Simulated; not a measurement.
**CsMn2S2 (element-swapped structure): how the settings move a single-point run**

Question: which choices in the input matter for CsMn2S2 (element-swapped structure)?

Program: an electronic-structure code. Level of theory: reference: DFT r2SCAN, plane waves, PAW, scalar-relativistic, no spin polarisation. These are calculated values, not measurements.

1 further run of the same task is left out (for a known fault of the program).

### 1 The starting structure

It takes space group I4/mmm (No. 139, tetragonal). Conventional cell: a = 3.982 Å, b = 3.982 Å, c = 14.504 Å, α = 90.00°, β = 90.00°, γ = 90.00°. Cs (site symmetry 4/mmm) is surrounded by 8 S at 3.39 Å. Around Mn (site symmetry -4m2) lie 4 S at 2.64 Å and 4 Mn at 2.82 Å. S (site symmetry 4mm) is surrounded by 4 Mn at 2.64 Å and 4 Cs at 3.39 Å.

Coordinates:

```cif
data_structure
_symmetry_space_group_name_H-M 'P 1'
_symmetry_Int_Tables_number 1
_cell_length_a 3.9818
_cell_length_b 3.9818
_cell_length_c 7.7793
_cell_angle_alpha 75.172
_cell_angle_beta 75.172
_cell_angle_gamma 90.000
_cell_volume 114.98
loop_
_atom_site_label
_atom_site_type_symbol
_atom_site_fract_x
_atom_site_fract_y
_atom_site_fract_z
_atom_site_occupancy
Cs1 Cs 0.00000 0.00000 0.00000 1
Mn1 Mn 0.75000 0.25000 0.50000 1
Mn2 Mn 0.25000 0.75000 0.50000 1
S1 S 0.37000 0.37000 0.26000 1
S2 S 0.63000 0.63000 0.74000 1
```

### 2 Baseline

File input.yaml:

```yaml
crystal:
  lattice:
    - [0.0, 3.98182278, 0.0]
    - [3.98182278, 0.0, 0.0]
    - [1.99091139, 1.99091139, -7.25186901]
  atoms:
    - { symbol: Cs, position: [0.0, 0.0, 0.0] }
    - { symbol: Mn, position: [0.75, 0.25, 0.5] }
    - { symbol: Mn, position: [0.25, 0.75, 0.5] }
    - { symbol: S, position: [0.37, 0.37, 0.26] }
    - { symbol: S, position: [0.63, 0.63, 0.74] }
  symmetry: { tolerance: 0.0003 }
kpoints:
  mp_grid: { grid: [5, 5, 5], shift: [0, 0, 0] }
magnetization:
  spin_polarized: false
scf:
  occupations: { method: fermi_dirac }
hamiltonian:
  pseudopotentials: { kind: paw }
  xc: r2scan
basis:
  ecutwfc: 500
output:
  forces: true
  stress: true
  eigenvalues: true
```

On the command line:

```sh
> dft run input.yaml --threads 1 --pin off --max-ram 2560MiB --backend cpu --events-out ev --progress --plain --runs-dir out
```

Output, cut to the lines that bear on the results:

```text
Warning: RAYON_NUM_THREADS=1 ignored (pool sized by the plan → 1); use --threads N
[...]
Pseudopotentials: kind: paw
Pseudopotential: Cs, paw, valence charge 9, recommended cutoff 500 eV (meta_gga), Cs.paw
Pseudopotential: Mn, paw, valence charge 15, recommended cutoff 500 eV (meta_gga), Mn.paw
Pseudopotential: S, paw, valence charge 6, recommended cutoff 500 eV (meta_gga), S.paw
Functional definition: r2SCAN
[...]
Crystal: 5 atoms, lattice volume = 114.978 Å³
Basis set: ecut = 500 eV, 2907 PW (Γ), exchange–correlation on 120×120×240 points (64 copies of the dense FFT grid, shifted against one another)
Bands: 31, of which v1, the nominal top of the filled ones, is band 26 counted from 1 (25 counted from 0)
Symmetry: 16 space group operations
Space group: I4/mmm (ITA 139), of the structure as read, at distance tolerance 1.5e-3 Å
k-points: 18 of 125
[...]
SCF iter   1: F=—  HF=-15304.371739 eV  |F-HF|=—  |Δ(HF+E_count)|=         —  Δρ=1.40e-2  dr2=1.04e-1  dr2_τ=7.05e-2  ethr=1.77e-3  ⟨swp⟩=5.9  Hψ=2238  notcnv=0
[...]
SCF iter  11: F=-15304.518138 eV  HF=-15304.518138 eV  |F-HF|=6.58e-9  |Δ(HF+E_count)|=   1.62e-8  Δρ=3.27e-6  dr2=2.58e-8  dr2_τ=3.18e-10  ethr=1.96e-10  ⟨swp⟩=3.0  Hψ=2129  notcnv=0
[...]
SCF converged after 11 iterations
Free energy (F): -15304.518138 eV
[...]
E sigma→0 (E₀):  -15304.383370 eV
Entropy (-TS):   -0.269536 eV (-53.907 meV/atom)
Fermi energy:    8.715280 eV
[...]
--- Forces (eV/Å), atoms counted from 1 ---
  atom   1  Cs    -0.00000000    -0.00000000     0.00000000
  atom   2  Mn     0.00000000     0.00000000     0.00000000
  atom   3  Mn     0.00000000     0.00000000     0.00000000
  atom   4  S      0.00000000     0.00000000    -4.44616620
  atom   5  S      0.00000000     0.00000000     4.44616620
[...]
--- Stress (GPa, compression-positive) ---
      -14.270172       0.000000       0.000000
        0.000000     -14.270172       0.000000
        0.000000       0.000000     -15.976438
  P = ⅓ Tr σ = -14.8389 GPa (-148.389 kbar)
--- Band table (eV; the first three rows and the last of 18) ---
[...]
```

Wall time 9.8 s (1 thread of Intel Xeon Platinum 8488C (Sapphire Rapids), shared host); peak memory 0.73 GiB.

### 3 Changed: n_extra_bands 4

Changes to input.yaml since step 2:

```diff
@@ -18,2 +18,3 @@
   occupations: { method: fermi_dirac }
+  n_extra_bands: 4
 hamiltonian:
```

On the command line:

```sh
> dft run input.yaml --threads 1 --pin off --max-ram 2560MiB --backend cpu --events-out ev --progress --plain --runs-dir out
```

Output, cut to the lines that bear on the results:

```text
Warning: RAYON_NUM_THREADS=1 ignored (pool sized by the plan → 1); use --threads N
scf.n_extra_bands = 4 over 26 filled bands (N_el = 51.0): the run solves 30 bands
[...]
[... 5 set-up lines as earlier in the session ...]
[...]
Crystal: 5 atoms, lattice volume = 114.978 Å³
Basis set: ecut = 500 eV, 2907 PW (Γ), exchange–correlation on 120×120×240 points (64 copies of the dense FFT grid, shifted against one another)
Bands: 30, of which v1, the nominal top of the filled ones, is band 26 counted from 1 (25 counted from 0)
[... 1 set-up line as earlier in the session ...]
[...]
SCF iter  11: F=-15304.518138 eV  HF=-15304.518138 eV  |F-HF|=1.00e-8  |Δ(HF+E_count)|=   1.76e-8  Δρ=3.59e-6  dr2=2.98e-8  dr2_τ=3.62e-10  ethr=1.96e-10  ⟨swp⟩=3.0  Hψ=2111  notcnv=0
[...]
SCF converged after 11 iterations
Free energy (F): -15304.518138 eV
[...]
E sigma→0 (E₀):  -15304.383371 eV
Entropy (-TS):   -0.269535 eV (-53.907 meV/atom)
Fermi energy:    8.715269 eV
[...]
--- Forces (eV/Å), atoms counted from 1 ---
  atom   1  Cs    -0.00000000     0.00000000     0.00000000
  atom   2  Mn     0.00000000     0.00000000    -0.00000000
  atom   3  Mn     0.00000000     0.00000000     0.00000000
  atom   4  S      0.00000000     0.00000000    -4.44616810
  atom   5  S      0.00000000     0.00000000     4.44616810
[...]
--- Stress (GPa, compression-positive) ---
      -14.270144       0.000000       0.000000
        0.000000     -14.270144       0.000000
        0.000000       0.000000     -15.976461
  P = ⅓ Tr σ = -14.8389 GPa (-148.389 kbar)
--- Band table (eV; the first three rows and the last of 18) ---
[...]
```

Run time: 12 s. Hardware: 1 thread of Intel Xeon Platinum 8488C (Sapphire Rapids), shared host; peak memory 0.72 GiB.

Energy and cycle count are those of the reference, so the change (band count) left the result and the number of cycles as they were.

### 4 Variant: pseudopotentials.source jth

Changes to input.yaml since step 2:

```diff
@@ -19,3 +19,3 @@
 hamiltonian:
-  pseudopotentials: { kind: paw }
+  pseudopotentials: { kind: paw, source: jth }
   xc: r2scan
@@ -27 +27,5 @@
   eigenvalues: true
+  write_density: true
+  write_potential: true
+  elf: true
+  volumetric_format: npy
```

On the command line:

```sh
> dft run input.yaml --threads 1 --pin off --max-ram 2560MiB --backend cpu --events-out ev --progress --plain --runs-dir out
```

Output, cut to the lines that bear on the results:

```text
Warning: basis.ecutwfc = 500 eV is below the records' recommended 1290 eV, and the density's cutoff is lower with it unless basis.ecutrho_ratio is high enough to keep the records' density cutoff: compare with a run at a higher cutoff
Warning: <dir> the checks of this Cs dataset prove no rule for summing its radial tables, as where they were carried onto another mesh than they were made on, and Gregory's rule is taken, under which a leading mesh point left out moves its sums only by what lay on the interval it spanned. [...]
Warning: <dir> the checks of this Mn dataset prove no rule for summing its radial tables, as where they were carried onto another mesh than they were made on, and Gregory's rule is taken, under which a leading mesh point left out moves its sums only by what lay on the interval it spanned. [...]
Warning: <dir> the checks of this S dataset prove no rule for summing its radial tables, as where they were carried onto another mesh than they were made on, and Gregory's rule is taken, under which a leading mesh point left out moves its sums only by what lay on the interval it spanned. [...]
Warning: RAYON_NUM_THREADS=1 ignored (pool sized by the plan → 1); use --threads N
[...]
[... 1 set-up line as earlier in the session ...]
Pseudopotential: Cs, paw, valence charge 9, recommended cutoff 1200 eV (normal), Cs.paw
Pseudopotential: Mn, paw, valence charge 15, recommended cutoff 1290 eV (normal), Mn.paw
Pseudopotential: S, paw, valence charge 6, recommended cutoff 780 eV (normal), S.paw
[... 1 set-up line as earlier in the session ...]
[...]
Crystal: 5 atoms, lattice volume = 114.978 Å³
Basis set: ecut = 500 eV, 2907 PW (Γ), exchange–correlation on 144×144×288 points (64 copies of the dense FFT grid, shifted against one another)
Bands: 31, of which v1, the nominal top of the filled ones, is band 26 counted from 1 (25 counted from 0)
[... 2 set-up lines as earlier in the session ...]
k-points: 18 of 125
[...]
SCF iter   1: F=—  HF=-15289.670459 eV  |F-HF|=—  |Δ(HF+E_count)|=         —  Δρ=5.93e-2  dr2=3.74e0  dr2_τ=8.44e-2  ethr=3.10e-3  ⟨swp⟩=9.2  Hψ=3149  notcnv=0
[...]
SCF iter  12: F=-15289.083123 eV  HF=-15289.083123 eV  |F-HF|=3.00e-8  |Δ(HF+E_count)|=   3.94e-8  Δρ=8.00e-6  dr2=6.89e-8  dr2_τ=2.57e-9  ethr=1.96e-10  ⟨swp⟩=11.3  Hψ=5496  notcnv=0
[...]
SCF converged after 12 iterations
Free energy (F): -15289.083123 eV
[...]
E sigma→0 (E₀):  -15288.948234 eV
Entropy (-TS):   -0.269777 eV (-53.955 meV/atom)
Fermi energy:    9.041578 eV
[...]
--- Forces (eV/Å), atoms counted from 1 ---
  atom   1  Cs     0.00000000    -0.00000000     0.00000000
  atom   2  Mn     0.00000000     0.00000000     0.00000000
  atom   3  Mn     0.00000000     0.00000000    -0.00000000
  atom   4  S      0.00000000     0.00000000    -4.44580149
  atom   5  S      0.00000000     0.00000000     4.44580149
[...]
--- Stress (GPa, compression-positive) ---
      -14.058002       0.000000       0.000000
        0.000000     -14.058002       0.000000
        0.000000       0.000000     -15.761227
  P = ⅓ Tr σ = -14.6257 GPa (-146.257 kbar)
--- Band table (eV; the first three rows and the last of 18) ---
[...]
```

Run time: 17 s. Hardware: 1 thread of Intel Xeon Platinum 8488C (Sapphire Rapids), shared host; peak memory 0.86 GiB.

After a change of potentials the difference of the totals has no physical meaning; pressure, gap, moments and forces, where computed, barely move. The cutoff is far under what these potentials recommend, so these values carry a basis error that can be large.

### 5 Variant: mp_grid.grid [8, 8, 8], occupations.method cold, occupations.width 0.1, xc rpbe

Changes to input.yaml since step 2:

```diff
@@ -13,3 +13,3 @@
 kpoints:
-  mp_grid: { grid: [5, 5, 5], shift: [0, 0, 0] }
+  mp_grid: { grid: [8, 8, 8], shift: [0, 0, 0] }
 magnetization:
@@ -17,6 +17,6 @@
 scf:
-  occupations: { method: fermi_dirac }
+  occupations: { method: cold, width: 0.1 }
 hamiltonian:
   pseudopotentials: { kind: paw }
-  xc: r2scan
+  xc: rpbe
 basis:
@@ -27 +27,5 @@
   eigenvalues: true
+  write_density: true
+  write_potential: true
+  elf: true
+  volumetric_format: npy
```

On the command line:

```sh
> dft run input.yaml --threads 1 --pin off --max-ram 2560MiB --backend cpu --events-out ev --progress --plain --runs-dir out
```

Output, cut to the lines that bear on the results:

```text
Warning: RAYON_NUM_THREADS=1 ignored (pool sized by the plan → 1); use --threads N
[...]
[... 1 set-up line as earlier in the session ...]
Pseudopotential: Cs, paw, valence charge 9, recommended cutoff 420 eV (normal), Cs.paw
Pseudopotential: Mn, paw, valence charge 15, recommended cutoff 420 eV (normal), Mn.paw
Pseudopotential: S, paw, valence charge 6, recommended cutoff 420 eV (normal), S.paw
Functional definition: RPBE
[...]
Crystal: 5 atoms, lattice volume = 114.978 Å³
Basis set: ecut = 500 eV, 2907 PW (Γ), exchange–correlation on 60×60×120 points (8 copies of the dense FFT grid, shifted against one another)
Bands: 31, of which v1, the nominal top of the filled ones, is band 26 counted from 1 (25 counted from 0)
[... 2 set-up lines as earlier in the session ...]
k-points: 59 of 512
[...]
SCF converged after 10 iterations
Stability not checked: this state was not tested for a lower state beside it, because cold or Methfessel-Paxton smearing, or corrected tetrahedra, fill the levels in a way that the test cannot read (fill_not_monotonic; see scf.lower_state_search)
Free energy (F): -15297.876142 eV
[...]
E sigma→0 (E₀):  -15297.875304 eV
Entropy (-TS):   -0.002514 eV (-0.503 meV/atom)
Fermi energy:    8.848399 eV
[...]
--- Forces (eV/Å), atoms counted from 1 ---
  atom   1  Cs     0.00000000     0.00000000     0.00000000
  atom   2  Mn     0.00000000     0.00000000    -0.00000000
  atom   3  Mn     0.00000000     0.00000000    -0.00000000
  atom   4  S      0.00000000     0.00000000    -4.26859015
  atom   5  S      0.00000000     0.00000000     4.26859015
[...]
--- Stress (GPa, compression-positive) ---
      -10.633337       0.000000       0.000000
        0.000000     -10.633337       0.000000
        0.000000       0.000000     -13.386392
  P = ⅓ Tr σ = -11.5510 GPa (-115.510 kbar)
--- Band table (eV; the first three rows and the last of 59) ---
[...]
```

Wall time 16 s (1 thread of Intel Xeon Platinum 8488C (Sapphire Rapids), shared host); peak memory 0.61 GiB.

After a change of functional the difference of the totals has no physical meaning; the pressure goes from -14.8 to -11.6 GPa and the largest force goes from 4.45 to 4.27 eV/Å. The k-point mesh and smearing changed too.

### 6 Side by side

| run | ending | energy change | pressure (GPa) | gap (eV) | force (eV/Å) | cycles | time |
| --- | --- | --- | --- | --- | --- | --- | --- |
| reference | converged | 0 | -14.8 | 0.00 | 4.45 | 11 | 9.8 s |
| 1: n_extra_bands 4 | converged | 0.0 meV/atom | -14.8 | 0.00 | 4.45 | 11 | 12 s |
| 2: pseudopotentials.source jth | converged | not comparable | -14.6 | 0.00 | 4.45 | 12 | 17 s |
| 3: mp_grid.grid [8, 8, 8], occupations.method cold, occupations.width 0.1, xc rpbe | converged | not comparable | -11.6 | 0.00 | 4.27 | 10 | 16 s |

Times don't compare one to one where runs were asked for different outputs or read a saved state (see the inputs); cycles may leave out searches for a lower state.

Residual by cycle in the longest SCF loop of each run; runs are numbered as in the table. The quantity is the density residual dr2, in eV.

| cycle | reference | run 1 | run 2 | run 3 |
| --- | --- | --- | --- | --- |
| 1 | 0.104 | 0.103 | 3.74 | 0.274 |
| 2 | 0.03 | 0.0299 | 3 | 0.059 |
| 3 | 0.0339 | 0.0319 | 0.767 | 0.0121 |
| 4 | 0.0274 | 0.0287 | 0.232 | 0.00329 |
| 5 | 0.00312 | 0.00338 | 0.016 | 0.00108 |
| 6 | 3.5e-4 | 3.3e-4 | 0.00242 | 1.3e-4 |
| 7 | 1.1e-4 | 1.1e-4 | 2.8e-4 | 5.5e-6 |
| 8 | 1.1e-5 | 1.1e-5 | 3.9e-5 | 1.4e-6 |
| 9 | 1.0e-6 | 1.2e-6 | 1.3e-5 | 1.2e-7 |
| 10 | 4.7e-7 | 5.0e-7 | 3.2e-6 | 2.4e-8 |
| 11 | 2.6e-8 | 3.0e-8 | 7.6e-7 | - |
| 12 | - | - | 6.9e-8 | - |

**Reading.** «n_extra_bands 4» leaves the energy as it was. The structure is not at rest: the sound run finds -15 GPa, so these are no properties of the relaxed crystal. The reference has no spin polarisation; with Mn present, a magnetic state may lie lower.

The reference is no final answer either: its mesh is coarse for a cell with so small a gap or none; the structure is made up and not relaxed.
